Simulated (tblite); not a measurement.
# C2N2Zn (SMILES N#[C][Zn][C]#N): GFN1-xTB

Aim: the electronic atomisation energy of C2N2Zn at GFN1-xTB, from 4 runs. Input form: a Python script.

Program for the calculation: tblite 0.8.0.

18 further runs of the same task are left out: 18 set aside as unsound or not needed.

### Step 1. The structure to begin with

C2N2Zn: 5 atoms, total charge 0, spin state singlet. SMILES: `N#[C][Zn][C]#N`. The shape comes from GFN2-xTB, which is rough for such elements, and wasn't checked as a minimum.

Bond lengths: Zn1–C2 1.953 Å, C2–N3 1.142 Å, Zn1–C4 1.953 Å, C4–N5 1.142 Å. Angles: Zn1–C2–N3 179.5°, C2–Zn1–C4 179.3°, Zn1–C4–N5 179.7°.

### Step 2. Energy and forces at GFN1-xTB

Input file job.py:

```python
import json
import numpy as np
from tblite.interface import Calculator

symbols = ["Zn", "C", "N", "C", "N"]
numbers = np.array([30, 6, 7, 6, 7])
positions = np.array([
    [0.009300, 0.011410, -0.000220],
    [0.005910, 0.011780, 1.952670],
    [-0.005450, 0.011300, 3.095070],
    [-0.000640, -0.008890, -1.952650],
    [-0.009120, -0.025600, -3.094870],
]) / 0.5291772  # angstrom to bohr

calc = Calculator("GFN1-xTB", numbers, positions, charge=0, uhf=0)
calc.set("accuracy", 0.1)
calc.add("spin-polarization", 1.0)
sp = calc.singlepoint()

print(f"E(total): {sp.get('energy') * 27.211386:.8f} eV")
eps = np.atleast_2d(sp.get("orbital-energies")) * 27.211386
occ = np.atleast_2d(sp.get("orbital-occupations"))
filled = occ.sum(axis=0) if eps.shape[0] == 1 else occ[0]
homo = np.nonzero(filled > 0.5)[0].max()
print(f"HOMO {eps[0, homo]:.4f} eV")
if homo + 1 < eps.shape[1]:
    print(f"LUMO {eps[0, homo + 1]:.4f} eV, gap {eps[0, homo + 1] - eps[0, homo]:.4f} eV")
mu = sp.get("dipole") * 2.541746
print(f"Dipole moment: {np.linalg.norm(mu):.4f} D, components " + " ".join(f"{c:.4f}" for c in mu))
q = sp.get("charges")
g = sp.get("gradient")
print("atom     charge      dE/dx        dE/dy        dE/dz   (Eh/bohr)")
for i, s in enumerate(symbols):
    print(f"{s:<2}{i + 1:<3} {q[i]:9.4f} {g[i, 0]:12.7f} {g[i, 1]:12.7f} {g[i, 2]:12.7f}")
print(f"gradient norm {np.linalg.norm(g):.6f} Eh/bohr")
out = {k: np.asarray(sp.get(k)).tolist() for k in ("energy", "gradient", "charges", "dipole", "orbital-energies", "orbital-occupations")}
out.update(symbols=symbols, positions=(positions * 0.529177210903).tolist())
json.dump(out, open("results.json", "w"))
```

Command:

```bash
$ python job.py
```

Output:

```text
------------------------------------------------------------
  cycle        total energy    energy error   density error
------------------------------------------------------------
      1     -11.08443539465  -1.1297922E+01   5.4344437E-01
      2     -11.23952803854  -1.5509264E-01   3.8470759E-01
      3     -11.29297097669  -5.3442938E-02   1.9441683E-01
      4     -11.29520295231  -2.2319756E-03   3.1059750E-02
      5     -11.29603332977  -8.3037746E-04   7.7559817E-03
      6     -11.29614373457  -1.1040480E-04   1.4142881E-04
      7     -11.29614375183  -1.7259053E-08   7.4081003E-05
      8     -11.29614375657  -4.7435478E-09   5.4252354E-05
      9     -11.29614376183  -5.2540194E-09   3.1697147E-06
     10     -11.29614376184  -1.6033397E-11   6.5968852E-08
------------------------------------------------------------

 total:                                   0.004 sec
E(total): -307.38372821 eV
HOMO -12.2333 eV
LUMO -7.4148 eV, gap 4.8184 eV
Dipole moment: 0.0840 D, components 0.0531 0.0651 -0.0021
atom     charge      dE/dx        dE/dy        dE/dz   (Eh/bohr)
Zn1      0.3657   -0.0000182    0.0000728   -0.0000737
C 2      0.0781   -0.0001208   -0.0000843    0.0186101
N 3     -0.2610    0.0001414    0.0000210   -0.0216736
C 4      0.0782   -0.0001479   -0.0003062   -0.0187460
N 5     -0.2610    0.0001455    0.0002967    0.0218831
gradient norm 0.040579 Eh/bohr
```

Wall time 0.2 s (1 thread of Intel Xeon at 2.70GHz, shared host).

### Step 3. The C atom: the energy at GFN1-xTB

Input file xtb_job.py:

```python
import json
import numpy as np
from tblite.interface import Calculator

symbols = ["C"]
numbers = np.array([6])
positions = np.array([  # bohr
    [0.000000, 0.000000, 0.000000],
])

tb = Calculator("GFN1-xTB", numbers, positions, charge=0, uhf=2)
tb.set("accuracy", 0.1)
tb.add("spin-polarization", 1.0)
sp = tb.singlepoint()

print(f"total energy: {sp.get('energy') * 2625.4996:.8f} kJ/mol")
eps = np.atleast_2d(sp.get("orbital-energies")) * 27.211386
occ = np.atleast_2d(sp.get("orbital-occupations"))
filled = occ.sum(axis=0) if eps.shape[0] == 1 else occ[0]
homo = np.nonzero(filled > 0.5)[0].max()
print(f"HOMO {eps[0, homo]:.4f} eV")
if homo + 1 < eps.shape[1]:
    print(f"LUMO {eps[0, homo + 1]:.4f} eV, gap {eps[0, homo + 1] - eps[0, homo]:.4f} eV")
mu = sp.get("dipole") * 2.541746
print(f"Dipole moment: {np.linalg.norm(mu):.4f} D, components " + " ".join(f"{c:.4f}" for c in mu))
q = sp.get("charges")
print("Charges:", " ".join(f"{s}{i + 1}={c:+.4f}" for i, (s, c) in enumerate(zip(symbols, q))))
out = {k: np.asarray(sp.get(k)).tolist() for k in ("energy", "gradient", "charges", "dipole", "orbital-energies", "orbital-occupations")}
out.update(symbols=symbols, positions=(positions * 0.529177210903).tolist())
json.dump(out, open("results.json", "w"))
```

Command:

```bash
$ python xtb_job.py
```

Output:

```text
------------------------------------------------------------
  cycle        total energy    energy error   density error
------------------------------------------------------------
      1     -1.784671808014  -1.7846718E+00   1.0000000E+00
      2     -1.784671808014   0.0000000E+00   6.0000000E-01
      3     -1.784671808014   0.0000000E+00   3.5996400E-05
      4     -1.784671808014   0.0000000E+00   1.1191048E-13
------------------------------------------------------------

 total:                                   0.001 sec
total energy: -4685.65511807 kJ/mol
HOMO -11.2868 eV
Dipole moment: 0.0000 D, components 0.0000 0.0000 0.0000
Charges: C1=+0.0000
```

It took 0.24 s on 1 thread of Intel Xeon at 2.70GHz, shared host.

### Step 4. The N atom: the energy at GFN1-xTB

Input file run.py:

```python
import json
import numpy as np
from tblite.interface import Calculator

symbols = ["N"]
numbers = np.array([7])
positions = np.array([  # bohr
    [0.000000, 0.000000, 0.000000],
])

tb = Calculator("GFN1-xTB", numbers, positions, charge=0, uhf=3)
tb.set("verbosity", 0)
tb.set("accuracy", 0.1)
tb.add("spin-polarization", 1.0)
wfn = tb.singlepoint()

print(f"Total energy: {wfn.get('energy') * 2625.4996:.8f} kJ/mol")
eps = np.atleast_2d(wfn.get("orbital-energies")) * 27.211386
occ = np.atleast_2d(wfn.get("orbital-occupations"))
filled = occ.sum(axis=0) if eps.shape[0] == 1 else occ[0]
homo = np.nonzero(filled > 0.5)[0].max()
print(f"HOMO {eps[0, homo]:.4f} eV")
if homo + 1 < eps.shape[1]:
    print(f"LUMO {eps[0, homo + 1]:.4f} eV, gap {eps[0, homo + 1] - eps[0, homo]:.4f} eV")
mu = wfn.get("dipole") * 2.541746
print(f"Dipole moment: {np.linalg.norm(mu):.4f} D, components " + " ".join(f"{c:.4f}" for c in mu))
q = wfn.get("charges")
print("Charges:", " ".join(f"{s}{i + 1}={c:+.4f}" for i, (s, c) in enumerate(zip(symbols, q))))
out = {k: np.asarray(wfn.get(k)).tolist() for k in ("energy", "gradient", "charges", "dipole", "orbital-energies", "orbital-occupations")}
out.update(symbols=symbols, positions=(positions * 0.529177210903).tolist())
json.dump(out, open("results.json", "w"))
```

Run the same way, it converges to -3.00978 Eh (log not shown).

### Step 5. The Zn atom: the energy at GFN1-xTB

Input file script.py:

```python
import json
import numpy as np
from tblite.interface import Calculator

symbols = ["Zn"]
numbers = np.array([30])
positions = np.array([
    [0.000000, 0.000000, 0.000000],
]) / 0.5291772

calculator = Calculator("GFN1-xTB", numbers, positions, charge=0, uhf=0)
calculator.set("verbosity", 0)
calculator.set("accuracy", 0.1)
sp = calculator.singlepoint()

print(f"Energy: {sp.get('energy') * 627.5095:.8f} kcal/mol")
eps = np.atleast_2d(sp.get("orbital-energies")) * 27.211386
occ = np.atleast_2d(sp.get("orbital-occupations"))
filled = occ.sum(axis=0) if eps.shape[0] == 1 else occ[0]
homo = np.nonzero(filled > 0.5)[0].max()
print("  MO   occupation   energy/eV")
for i in range(max(0, homo - 4), min(eps.shape[1], homo + 5)):
    print(f"{i + 1:4d} {filled[i]:10.4f} {eps[0, i]:12.4f}")
mu = sp.get("dipole") * 2.541746
print(f"Dipole moment: {np.linalg.norm(mu):.4f} D, components " + " ".join(f"{c:.4f}" for c in mu))
q = sp.get("charges")
print("Charges:", " ".join(f"{s}{i + 1}={c:+.4f}" for i, (s, c) in enumerate(zip(symbols, q))))
out = {k: np.asarray(sp.get(k)).tolist() for k in ("energy", "gradient", "charges", "dipole", "orbital-energies", "orbital-occupations")}
out.update(symbols=symbols, positions=(positions * 0.529177210903).tolist())
json.dump(out, open("results.json", "w"))
```

Command:

```bash
$ python script.py
```

Output:

```text
Energy: -519.48311432 kcal/mol
  MO   occupation   energy/eV
   1     2.0000     -11.2635
   2     0.0000      -4.6667
   3     0.0000      -4.6667
   4     0.0000      -4.6667
Dipole moment: 0.0000 D, components 0.0000 0.0000 0.0000
Charges: Zn1=+0.0000
```

Run time: 0.2 s. Hardware: 1 thread of Intel Xeon at 2.70GHz, shared host.

### Step 6. Results

Level: GFN1-xTB.

```
                                     quantity         value
                       molecule: total energy  -11.29614 Eh
                      molecule: dipole moment        0.08 D
                        molecule: HOMO energy     -12.23 eV
                        molecule: LUMO energy      -7.41 eV
                      molecule: HOMO–LUMO gap       4.82 eV
           molecule: largest force on an atom    1.125 eV/Å
                         C atom: total energy   -1.78467 Eh
                        C atom: dipole moment        0.00 D
C atom: HOMO energy (as the program lists it)     -11.29 eV
             C atom: largest force on an atom    0.000 eV/Å
                         N atom: total energy   -3.00978 Eh
                        N atom: dipole moment        0.00 D
N atom: HOMO energy (as the program lists it)     -14.97 eV
             N atom: largest force on an atom    0.000 eV/Å
                        Zn atom: total energy   -0.82785 Eh
                       Zn atom: dipole moment        0.00 D
                         Zn atom: HOMO energy     -11.26 eV
                         Zn atom: LUMO energy      -4.67 eV
                       Zn atom: HOMO–LUMO gap       6.60 eV
            Zn atom: largest force on an atom    0.000 eV/Å
                electronic atomisation energy     23.929 eV
```

In words: Taking the molecule apart into free atoms costs 23.93 eV (552 kcal/mol), before zero-point energy and without spin-orbit coupling. The largest force (molecule) is 1.13 eV/Å: the shape isn't a stationary point for this species at this level. Tight-binding and semi-empirical models aren't fitted to free atoms, so this value can be far from the true one. Mulliken charges (molecule) run from -0.26 on N3 to +0.37 on Zn1.
